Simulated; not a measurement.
# Nd3Au: from a guess to a relaxed structure

Aim: relax a trial structure of Nd3Au and see where it ends.

Computed with an electronic-structure code (DFT PBE, scalar-relativistic, plane waves, PAW; 4f electrons in the core of a trivalent norm-conserving potential, unless a step's input says otherwise).

## (1) The structure to begin with

Symmetry: Im-3m, No. 229, cubic system. Conventional cell: a = 6.018 Å, b = 6.018 Å, c = 6.018 Å, α = 90.00°, β = 90.00°, γ = 90.00°. Around Nd (site symmetry 4/mmm) lie 4 Nd at 3.01 Å and 2 Au at 3.01 Å. Au (site symmetry m-3m) has 6 Nd at 3.01 Å in its first shell of neighbours.

As a file:

```
CELL_PARAMETERS angstrom
-3.00914 3.00914 3.00914
3.00914 -3.00914 3.00914
3.00914 3.00914 -3.00914
ATOMIC_POSITIONS crystal
Nd 0.00000 0.50000 0.50000
Nd 0.50000 0.00000 0.50000
Nd 0.50000 0.50000 0.00000
Au 0.00000 0.00000 0.00000
```

A structure generator made this guess: random cell by space group and Wyckoff sites (Im-3m, No. 229). The dimensions are guesses.

## (2) A first look at the guess

The input, input.yaml:

```yaml
crystal:
  lattice:
    - [-3.00913894, 3.00913894, 3.00913894]
    - [3.00913894, -3.00913894, 3.00913894]
    - [3.00913894, 3.00913894, -3.00913894]
  atoms:
    - { symbol: Nd, position: [0.0, 0.5, 0.5] }
    - { symbol: Nd, position: [0.5, 0.0, 0.5] }
    - { symbol: Nd, position: [0.5, 0.5, 0.0] }
    - { symbol: Au, position: [0.0, 0.0, 0.0] }
basis:
  ecutwfc: 660
kpoints:
  mp_grid: { grid: [4, 4, 4] }
hamiltonian:
  xc: pbe
  pseudopotentials:
    kind: paw
    paw: { Nd: "pseudopotentials/pbe/nc/lanthanide_3plus/Nd.nc.paw" }
scf:
  occupations: { method: gaussian, width: 0.1 }
  lower_state_search: "off"
output:
  forces: true
  stress: true
  eigenvalues: true
```

Launch:

```
$ dft run input.yaml --threads 1 --pin off --max-ram 2560MiB --backend cpu --events-out ev --progress --plain --runs-dir out
```

The program printed (excerpt; [...] marks lines left out):

```text
Warning: RAYON_NUM_THREADS=1 ignored (pool sized by the plan → 1); use --threads N
Nd: read from a norm-conserving record beside PAW files; such a site has no one-centre terms, and under a hybrid no exact exchange with its core (scaled_semilocal), whatever hamiltonian.pseudopotentials.frozen_core_exchange says
[...]
Pseudopotentials: kind: paw
Pseudopotential: Nd, nc, valence charge 11, recommended cutoff 653.07327 eV (normal), <dir>
Pseudopotential: Au, paw, valence charge 19, recommended cutoff 420 eV (normal), Au.paw
Functional definition: PBE
[...]
Crystal: 4 atoms, lattice volume = 108.990 Å³
Basis set: ecut = 660 eV, 4189 PW (Γ), exchange–correlation on 90×90×90 points (8 copies of the dense FFT grid, shifted against one another)
Bands: 32, of which v1, the nominal top of the filled ones, is band 26 counted from 1 (25 counted from 0)
Symmetry: 48 space group operations
Space group: Im-3m (ITA 229), of the structure as read, at distance tolerance 4.8e-5 Å
k-points: 8 of 64
[...]
SCF iter   1: F=—  HF=-16310.742864 eV  |F-HF|=—  |Δ(HF+E_count)|=         —  Δρ=4.03e-1  dr2=4.68e2  ethr=3.10e-3  ⟨swp⟩=5.0  Hψ=893  notcnv=0
[...]
SCF iter  10: F=-16268.377364 eV  HF=-16268.377364 eV  |F-HF|=5.35e-9  |Δ(HF+E_count)|=  6.42e-10  Δρ=1.60e-6  dr2=6.16e-9  ethr=9.04e-11  ⟨swp⟩=3.0  Hψ=906  notcnv=0
[...]
SCF converged after 10 iterations
Free energy (F): -16268.377364 eV
[...]
E sigma→0 (E₀):  -16268.353442 eV
Entropy (-TS):   -0.047845 eV (-11.961 meV/atom)
Fermi energy:    13.640502 eV
[...]
--- Forces (eV/Å), atoms counted from 1 ---
  atom   1  Nd     0.00000000    -0.00000000     0.00000000
  atom   2  Nd     0.00000000    -0.00000000    -0.00000000
  atom   3  Nd     0.00000000    -0.00000000     0.00000000
  atom   4  Au    -0.00000000     0.00000000    -0.00000000
[...]
--- Stress (GPa, compression-positive) ---
        7.372929      -0.000000      -0.000000
        0.000000       7.372929       0.000000
        0.000000      -0.000000       7.372929
  P = ⅓ Tr σ = 7.3729 GPa (73.729 kbar)
--- Band table (eV; the first three rows and the last of 8) ---
[...]
```

It took 4.3 s on 1 thread of Intel Xeon at 2.70GHz, shared host; peak memory 0.41 GiB.

The probe gives pressure 7.4 GPa, largest force 0.00 eV/Å, gap on this mesh none (metal). A guess like this is first relaxed loosely on the coarse mesh.

## (3) A loose first relaxation

input.yaml: that of step 2 with these lines changed.

```diff
@@ -26 +26,6 @@
   eigenvalues: true
+relax:
+  adjacent_minimum: "off"
+  f_tol: 0.04
+  max_steps: 70
+  cell: { stress_tol: 0.4 }
```

Launch:

```
$ dft run input.yaml --threads 1 --pin off --max-ram 2560MiB --backend cpu --events-out ev --progress --plain --runs-dir out
```

The program printed:

```text
Warning: RAYON_NUM_THREADS=1 ignored (pool sized by the plan → 1); use --threads N
Nd: read from a norm-conserving record beside PAW files; such a site has no one-centre terms, and under a hybrid no exact exchange with its core (scaled_semilocal), whatever hamiltonian.pseudopotentials.frozen_core_exchange says
Engine: dft, x86_64-unknown-linux-gnu
Pseudopotentials: kind: paw
Pseudopotential: Nd, nc, valence charge 11, recommended cutoff 653.07327 eV (normal), <dir>
Pseudopotential: Au, paw, valence charge 19, recommended cutoff 420 eV (normal), Au.paw
Functional definition: PBE
  parameter kappa = 0.804
  parameter beta = 0.06672455060314922
  exchange = pbe_x(kappa = kappa, mu = beta*pi^2/3)
  correlation = pbe_c(beta = beta)
Crystal: 4 atoms, lattice volume = 108.990 Å³
Basis set: ecut = 660 eV, 4189 PW (Γ), exchange–correlation on 90×90×90 points (8 copies of the dense FFT grid, shifted against one another)
Bands: 32, of which v1, the nominal top of the filled ones, is band 26 counted from 1 (25 counted from 0)
Symmetry: 48 space group operations
Space group: Im-3m (ITA 229), of the structure as read, at distance tolerance 4.8e-5 Å
k-points: 8 of 64
Non-local potential: Nd, projectors of the file, l = 0: 2, l = 1: 2, l = 2: 2, l = 3: 1
Non-local potential: Au, projectors of the file, l = 0: 3, l = 1: 2, l = 2: 2, l = 3: 1
PAW form: soft (Blöchl's): semilocal exchange-correlation on the pseudo side does not see the compensation charge
PAW one-centre angular grid: Au, 590 points (default); XC on 64 Gauss nodes
Initial density: superposition of atomic densities (chi_scale 0.1, normalization cell, long waves kept (reshape's long-wave potential 0.00 eV rms))
Initial wavefunctions: pseudopotential atomic-orbital guess
Functional: x = pbe(κ = 0.804, μ = 0.2195149727645171), c = pbe(β = 0.06672455060314922)
SCF iter   1: F=—  HF=-16310.742864 eV  |F-HF|=—  |Δ(HF+E_count)|=         —  Δρ=4.03e-1  dr2=4.68e2  ethr=3.10e-3  ⟨swp⟩=5.0  Hψ=893  notcnv=0
preconditioner: auto → Kerker (q_TF=auto, 2.412 Å⁻¹)  [metal: Δε(μ)=0.035 eV  Ē_g=3.608 eV  σ=0.100 eV  W_gap=0.20  n_scr=18 (ndim 8)  ℏωp=15.9 eV  f_vac=0.000  D(μ)=6.81/eV (n_scr^D=78)]
SCF iter   2: F=—  HF=-16274.722902 eV  |F-HF|=—  |Δ(HF+E_count)|=    3.60e1  Δρ=1.40e-1  dr2=2.71e1  ethr=3.10e-3  ⟨swp⟩=4.6  Hψ=1102  notcnv=0  defer=6
preconditioner: auto → Resta (q_TF=auto, 2.412 Å⁻¹)  ε∞=3.6  [insulator: Δε(μ)=0.121 eV  Ē_g=13.556 eV  σ=0.100 eV  W_gap=0.50  n_scr=18 (ndim 8)  ℏωp=21.9 eV  f_vac=0.000  D(μ)=4.75/eV (n_scr^D=42)  ε∞_Penn≈3.6]
SCF iter   3: F=—  HF=-16270.120093 eV  |F-HF|=—  |Δ(HF+E_count)|=    4.60e0  Δρ=6.71e-2  dr2=8.26e0  ethr=3.10e-3  ⟨swp⟩=3.5  Hψ=618  notcnv=0  defer=4
SCF iter   4: F=—  HF=-16268.588829 eV  |F-HF|=—  |Δ(HF+E_count)|=    1.53e0  Δρ=1.75e-2  dr2=9.26e-1  ethr=3.10e-3  ⟨swp⟩=3.0  Hψ=594  notcnv=0  defer=2
SCF iter   5: F=—  HF=-16268.407131 eV  |F-HF|=—  |Δ(HF+E_count)|=   1.82e-1  Δρ=7.84e-3  dr2=1.48e-1  ethr=1.78e-3  ⟨swp⟩=2.0  Hψ=373  notcnv=0  defer=2
SCF iter   6: F=—  HF=-16268.377614 eV  |F-HF|=—  |Δ(HF+E_count)|=   2.95e-2  Δρ=1.03e-3  dr2=1.89e-3  ethr=2.85e-4  ⟨swp⟩=2.0  Hψ=330  notcnv=0  defer=2
SCF iter   7: F=—  HF=-16268.377328 eV  |F-HF|=—  |Δ(HF+E_count)|=   2.86e-4  Δρ=3.70e-4  dr2=2.55e-4  ethr=3.64e-6  ⟨swp⟩=2.9  Hψ=588  notcnv=0  defer=2
SCF iter   8: F=—  HF=-16268.377286 eV  |F-HF|=—  |Δ(HF+E_count)|=   4.21e-5  Δρ=3.25e-5  dr2=1.21e-6  ethr=4.90e-7  ⟨swp⟩=2.0  Hψ=310  notcnv=0  defer=2
SCF iter   9: F=—  HF=-16268.377364 eV  |F-HF|=—  |Δ(HF+E_count)|=   7.86e-5  Δρ=5.69e-6  dr2=4.70e-8  ethr=1.92e-10  ⟨swp⟩=10.0  Hψ=1490  notcnv=0
SCF iter  10: F=-16268.377364 eV  HF=-16268.377364 eV  |F-HF|=5.35e-9  |Δ(HF+E_count)|=  6.42e-10  Δρ=1.60e-6  dr2=6.16e-9  ethr=9.04e-11  ⟨swp⟩=3.0  Hψ=906  notcnv=0
SCF 1 converged in 10 iterations: F = -16268.377364 eV  dr2 = 6.16e-9
relax step   1: F+E_penalty+E_count = -16268.37736448 eV  Δ(F+E_penalty+E_count) = +0.000e0 eV  max|allowed force component| = 1.144e-29 eV/Å  Δτ_max = 0.0000 Å  P = +7.373 GPa  Ω = 108.990 Å³  (10 SCF iters, dr2 threshold 1.00e-7 eV, accepted)
Crystal: 4 atoms, lattice volume = 125.719 Å³
Basis set: ecut = 660 eV, 4897 PW (Γ), exchange–correlation on 90×90×90 points (8 copies of the dense FFT grid, shifted against one another)
Initial density: handed on by an earlier stage of this run
Initial wavefunctions: those handed on with the density
SCF iter   1: F=—  HF=-16269.139712 eV  |F-HF|=—  |Δ(HF+E_count)|=         —  Δρ=2.07e-2  dr2=1.65e0  ethr=3.10e-3  ⟨swp⟩=8.1  Hψ=1309  notcnv=0
preconditioner: auto → Kerker (q_TF=auto, 2.355 Å⁻¹)  [metal: Δε(μ)=0.075 eV  Ē_g=12.232 eV  σ=0.100 eV  W_gap=0.38  n_scr=18 (ndim 8)  ℏωp=20.4 eV  f_vac=0.000  D(μ)=5.19/eV (n_scr^D=42)]
SCF iter   2: F=—  HF=-16268.815341 eV  |F-HF|=—  |Δ(HF+E_count)|=   3.24e-1  Δρ=8.41e-3  dr2=2.58e-1  ethr=3.10e-3  ⟨swp⟩=2.0  Hψ=392  notcnv=0  defer=2
preconditioner: auto → Resta (q_TF=auto, 2.355 Å⁻¹)  ε∞=3.9  [insulator: Δε(μ)=0.115 eV  Ē_g=12.074 eV  σ=0.100 eV  W_gap=0.57  n_scr=18 (ndim 8)  ℏωp=20.4 eV  f_vac=0.000  D(μ)=7.69/eV (n_scr^D=78)  ε∞_Penn≈3.9]
SCF iter   3: F=—  HF=-16268.758841 eV  |F-HF|=—  |Δ(HF+E_count)|=   5.65e-2  Δρ=3.46e-3  dr2=1.13e-2  ethr=4.97e-4  ⟨swp⟩=2.2  Hψ=370  notcnv=0  defer=3
SCF iter   4: F=—  HF=-16268.757374 eV  |F-HF|=—  |Δ(HF+E_count)|=   1.47e-3  Δρ=8.51e-4  dr2=1.23e-3  ethr=2.17e-5  ⟨swp⟩=2.0  Hψ=497  notcnv=0  defer=4
SCF iter   5: F=—  HF=-16268.757218 eV  |F-HF|=—  |Δ(HF+E_count)|=   1.56e-4  Δρ=4.46e-4  dr2=2.73e-4  ethr=2.36e-6  ⟨swp⟩=2.1  Hψ=445  notcnv=0  defer=4
SCF iter   6: F=—  HF=-16268.757259 eV  |F-HF|=—  |Δ(HF+E_count)|=   4.08e-5  Δρ=1.42e-4  dr2=2.81e-5  ethr=5.24e-7  ⟨swp⟩=2.0  Hψ=297  notcnv=0  defer=4
SCF iter   7: F=—  HF=-16268.757253 eV  |F-HF|=—  |Δ(HF+E_count)|=   6.25e-6  Δρ=2.62e-5  dr2=1.00e-6  ethr=5.41e-8  ⟨swp⟩=2.1  Hψ=328  notcnv=0  defer=4
SCF iter   8: F=-16268.757252 eV  HF=-16268.757252 eV  |F-HF|=4.22e-9  |Δ(HF+E_count)|=   2.60e-7  Δρ=2.09e-6  dr2=5.74e-9  ethr=7.69e-10  ⟨swp⟩=8.0  Hψ=1131  notcnv=0
SCF 2 converged in 8 iterations: F = -16268.757252 eV  dr2 = 5.74e-9
relax step   2: F+E_penalty+E_count = -16268.75725235 eV  Δ(F+E_penalty+E_count) = -3.799e-1 eV  max|allowed force component| = 1.037e-29 eV/Å  Δτ_max = 0.0000 Å  P = +0.446 GPa  Ω = 125.719 Å³  energy of the carried Pulay correction = -4.135e-4 eV  (8 SCF iters, dr2 threshold 4.00e-7 eV, accepted)
Crystal: 4 atoms, lattice volume = 126.972 Å³
iter 1 solved again at ethr=1.26e-5 eV; its pass at ethr=3.10e-3 eV (dr2=6.58e-3 eV) is discarded
SCF iter   1: F=—  HF=-16268.760803 eV  |F-HF|=—  |Δ(HF+E_count)|=         —  Δρ=1.45e-3  dr2=7.53e-3  ethr=1.26e-5  ⟨swp⟩=2.0  Hψ=1271  notcnv=0
preconditioner: auto → Kerker (q_TF=auto, 2.351 Å⁻¹)  [metal: Δε(μ)=0.065 eV  Ē_g=11.964 eV  σ=0.100 eV  W_gap=0.35  n_scr=18 (ndim 8)  ℏωp=20.3 eV  f_vac=0.000  D(μ)=7.35/eV (n_scr^D=78)]
SCF iter   2: F=—  HF=-16268.759322 eV  |F-HF|=—  |Δ(HF+E_count)|=   1.48e-3  Δρ=5.39e-4  dr2=1.11e-3  ethr=1.26e-5  ⟨swp⟩=2.1  Hψ=311  notcnv=0
SCF iter   3: F=—  HF=-16268.759104 eV  |F-HF|=—  |Δ(HF+E_count)|=   2.17e-4  Δρ=2.43e-4  dr2=1.26e-4  ethr=2.13e-6  ⟨swp⟩=2.0  Hψ=329  notcnv=0
SCF iter   4: F=—  HF=-16268.759167 eV  |F-HF|=—  |Δ(HF+E_count)|=   6.26e-5  Δρ=4.85e-5  dr2=4.64e-6  ethr=2.43e-7  ⟨swp⟩=2.1  Hψ=457  notcnv=0
SCF iter   5: F=—  HF=-16268.759167 eV  |F-HF|=—  |Δ(HF+E_count)|=   2.79e-7  Δρ=2.71e-5  dr2=1.40e-6  ethr=7.69e-10  ⟨swp⟩=8.1  Hψ=1241  notcnv=0
SCF iter   6: F=-16268.759166 eV  HF=-16268.759166 eV  |F-HF|=1.61e-8  |Δ(HF+E_count)|=   3.02e-7  Δρ=4.38e-6  dr2=3.29e-8  ethr=7.69e-10  ⟨swp⟩=3.6  Hψ=917  notcnv=0
SCF 3 converged in 6 iterations: F = -16268.759166 eV  dr2 = 3.29e-8
relax step   3: F+E_penalty+E_count = -16268.75916637 eV  Δ(F+E_penalty+E_count) = -1.914e-3 eV  max|allowed force component| = 4.072e-30 eV/Å  Δτ_max = 0.0000 Å  P = +0.054 GPa  Ω = 126.972 Å³  energy of the carried Pulay correction = -4.421e-4 eV  (6 SCF iters, dr2 threshold 4.00e-7 eV, accepted)
Basis set: ecut = 660 eV, 4897 PW (Γ), exchange–correlation on 96×96×96 points (8 copies of the dense FFT grid, shifted against one another)
Initial wavefunctions: pseudopotential atomic-orbital guess (no wavefunctions were taken with the density)
iter 1 solved again at ethr=1.65e-7 eV; its pass at ethr=3.10e-3 eV (dr2=8.57e-5 eV) is discarded
SCF iter   1: F=—  HF=-16268.750255 eV  |F-HF|=—  |Δ(HF+E_count)|=         —  Δρ=9.62e-4  dr2=1.89e-5  ethr=1.65e-7  ⟨swp⟩=3.9  Hψ=1657  notcnv=0
preconditioner: auto → Kerker (q_TF=auto, 2.351 Å⁻¹)  [metal: Δε(μ)=0.056 eV  Ē_g=11.945 eV  σ=0.100 eV  W_gap=0.31  n_scr=18 (ndim 8)  ℏωp=20.3 eV  f_vac=0.000  D(μ)=7.38/eV (n_scr^D=78)]
SCF iter   2: F=—  HF=-16268.757754 eV  |F-HF|=—  |Δ(HF+E_count)|=   7.50e-3  Δρ=4.85e-4  dr2=4.27e-6  ethr=3.63e-8  ⟨swp⟩=2.0  Hψ=336  notcnv=0
SCF iter   3: F=—  HF=-16268.760087 eV  |F-HF|=—  |Δ(HF+E_count)|=   2.33e-3  Δρ=3.92e-5  dr2=1.55e-7  ethr=8.22e-9  ⟨swp⟩=2.0  Hψ=334  notcnv=0
SCF iter   4: F=—  HF=-16268.760102 eV  |F-HF|=—  |Δ(HF+E_count)|=   1.49e-5  Δρ=5.26e-6  dr2=1.50e-8  ethr=2.99e-10  ⟨swp⟩=2.0  Hψ=451  notcnv=0
SCF iter   5: F=—  HF=-16268.760102 eV  |F-HF|=—  |Δ(HF+E_count)|=   1.89e-7  Δρ=1.59e-6  dr2=3.40e-9  ethr=4.92e-12  ⟨swp⟩=6.2  Hψ=1009  notcnv=0
SCF iter   6: F=-16268.760102 eV  HF=-16268.760102 eV  |F-HF|=2.55e-11  |Δ(HF+E_count)|=   1.09e-8  Δρ=4.44e-7  dr2=4.15e-10  ethr=4.92e-12  ⟨swp⟩=4.1  Hψ=845  notcnv=0
SCF 4 converged in 6 iterations: F = -16268.760102 eV  dr2 = 4.15e-10
relax step   4: F+E_penalty+E_count = -16268.76010204 eV  Δ(F+E_penalty+E_count) = -9.357e-4 eV  max|allowed force component| = 1.119e-29 eV/Å  Δτ_max = 0.0000 Å  P = +0.077 GPa  Ω = 126.972 Å³  stress off target by 7.65e-2 GPa  SCF on the basis re-selected at this cell (its energy is not comparable with the rows above)  (6 SCF iters)
basis re-selected at this cell: Δ(F+E_penalty+E_count) = -9.357e-4 eV, ΔP = +0.022 GPa vs the last step (what re-selecting the basis moved, of the pressure what is left beyond the Pulay correction that the steps carried, after the strain that the cell walked since its last selection, with what the two solves' SCF thresholds leave and, on support functions, any second-order correction that the steps lacked; it is no measure of the basis error at this ecutwfc). The dense FFT grid was sized anew with the basis: this SCF ran on 48×48×48 points, the steps before it on 45×45×45, so part of this shift can come from that change (see relax.cell in the input reference). This SCF's stress stands 7.65e-2 GPa from its target on what of the cell is left free (relax.cell.stress_tol is 4.00e-1 GPa) and its largest allowed force component is 1.12e-29 eV/Å (relax.f_tol is 4.00e-2 eV/Å): within both
SCF converged after 6 iterations
Free energy (F): -16268.760102 eV
Harris-Foulkes:  -16268.760102 eV  (|F-HF|=2.55e-11)
Internal energy: -16268.723205 eV  (E = F + TS)
E sigma→0 (E₀):  -16268.741653 eV
Entropy (-TS):   -0.036897 eV (-9.224 meV/atom)
Fermi energy:    11.334734 eV
--- Per-component energies (eV) ---
  E_band       = -589.331737
  E_kinetic    = 1331.271884
  E_local      = -4242.929874  (includes V_loc(G=0)·N_el)
  E_nonlocal   = 228.642627
  E_hartree    = 1635.425475
  E_xc         = -992.015145
  E_vxc        = -815.532832  (∫ρ·V_xc dr)
  E_paw        = -9706.161726  (= ΣΔE_a)
  E_vpaw       = -361.635744  (= ΣTr[D̂ρ^β])
  E_aug_tail   = 0.000083  (compensation charges beyond the density's cutoff)
  E_ewald      = -4522.956528
  E_smearing   = -0.036897  (= −TS)
  E_closure    = -0.000000  (closes the sum)
  Σ components = -16268.760102   (vs F -16268.760102, Δ=0.00e0)
--- Forces (eV/Å), atoms counted from 1 ---
  atom   1  Nd    -0.00000000    -0.00000000     0.00000000
  atom   2  Nd     0.00000000     0.00000000    -0.00000000
  atom   3  Nd     0.00000000    -0.00000000     0.00000000
  atom   4  Au     0.00000000    -0.00000000     0.00000000
  max |Σ_I F_I| component: 3.21e-29 eV/Å
--- Stress (GPa, compression-positive) ---
        0.076517      -0.000000      -0.000000
       -0.000000       0.076517       0.000000
        0.000000      -0.000000       0.076517
  P = ⅓ Tr σ = 0.0765 GPa (0.765 kbar)
--- Band table (eV; the first three rows and the last of 8) ---
  k-point 0: bands = ["-94.0191", "-45.4389", "-45.4389", "-45.4389", "-26.8800", "-26.5600", "-26.5600", "-8.7391", "-8.7391", "-8.7391", "-7.7329", "-7.7329", "-7.7329", "-6.9664", "-6.9664", "-6.9664", "6.2902", "7.0562", "7.0562", "7.0737", "7.0737", "7.0737", "10.3513", "10.3955", "10.3955", "10.3955", "10.6372", "10.6372", "14.7367", "14.7367", "14.7367", "15.3044"]
  k-point 1: bands = ["-94.0191", "-45.4389", "-45.4389", "-45.4389", "-26.8392", "-26.6017", "-26.5616", "-8.7455", "-8.5213", "-8.5085", "-7.7789", "-7.7287", "-7.7276", "-7.2608", "-7.2442", "-6.9751", "6.8241", "7.2033", "7.2062", "7.2610", "7.2700", "7.2954", "10.1184", "10.2385", "10.6444", "10.7889", "11.2082", "11.3645", "12.6684", "13.7310", "13.9956", "14.1467"]
  k-point 2: bands = ["-94.0191", "-45.4389", "-45.4389", "-45.4389", "-26.7721", "-26.6697", "-26.5632", "-8.7519", "-8.0196", "-7.9553", "-7.9362", "-7.9279", "-7.7248", "-7.7221", "-7.6397", "-6.9839", "7.0421", "7.3309", "7.4697", "7.4782", "7.5280", "8.1036", "9.4508", "10.0431", "10.8905", "11.5423", "11.7626", "12.5140", "12.6619", "12.9752", "13.3465", "13.5104"]
  k-point 7: bands = ["-94.0191", "-45.4389", "-45.4389", "-45.4389", "-26.7685", "-26.7685", "-26.4620", "-8.7968", "-8.7968", "-8.7968", "-7.6803", "-7.6803", "-7.6803", "-6.9788", "-6.9788", "-6.9788", "7.0688", "7.0688", "7.2413", "7.3685", "7.3685", "7.3685", "10.3545", "10.3545", "10.7537", "11.3078", "11.3078", "11.3078", "12.1957", "12.1957", "12.1957", "14.5099"]
--- Relaxed structure (3 steps of the walk, 3 accepted, 1 SCFs on fresh bases) ---
  F+E_penalty+E_count = -16268.76010204 eV   max|allowed force component| = 1.119e-29 eV/Å   (the final SCF, on the basis selected at the relaxed cell)
  cell:  # Å, volume = 126.9725 Å³
    - [-3.1662838974082717, 3.1662838974082717, 3.1662838974082717]
    - [3.1662838974082717, -3.1662838974082717, 3.1662838974082717]
    - [3.1662838974082717, 3.1662838974082717, -3.1662838974082717]
  atoms:
    - { symbol: Nd, position: [7.26295076341059e-35, 0.5, 0.5] }
    - { symbol: Nd, position: [0.5, -2.57188751030554e-35, 0.5] }
    - { symbol: Nd, position: [0.5, 0.5, 1.2381873066910076e-34] }
    - { symbol: Au, position: [1.0333768069110213e-35, -2.1334230852572215e-35, -1.1000462783465488e-35] }
```

Wall time 18 s (1 thread of Intel Xeon at 2.70GHz, shared host); peak memory 0.46 GiB.

Step by step:

```
step  E - E(step 1) (eV/cell)  largest force component (eV/Å)  pressure (GPa)  volume (Å³)
   1                   0.0000                          0.0000            7.37       108.99
   2                  -0.3799                          0.0000            0.45       125.72
   3                  -0.3818                          0.0000            0.05       126.97
   4                  -0.3827                          0.0000            0.08       126.97
```

Step 1 is the start. Step 4 repeats the geometry before it on a plane-wave basis chosen anew for that cell, so its energy need not be comparable with the rows above.

Lengths and angles in the start's conventional setting:

|  | before | after | change |
| --- | --- | --- | --- |
| a (Å) | 6.018 | 6.333 | +5.2 % |
| b (Å) | 6.018 | 6.333 | +5.2 % |
| c (Å) | 6.018 | 6.333 | +5.2 % |
| volume (Å³/atom) | 27.25 | 31.74 | +16.5 % |
| shortest distance (Å) | 3.009 | 3.166 | +5.2 % |
| space group (0.01 Å) | Im-3m | Im-3m | same |

Forces and stress were held to the start's 48 operations: a distortion of lower symmetry was not tested.

(Continued in part 2 of 2.)
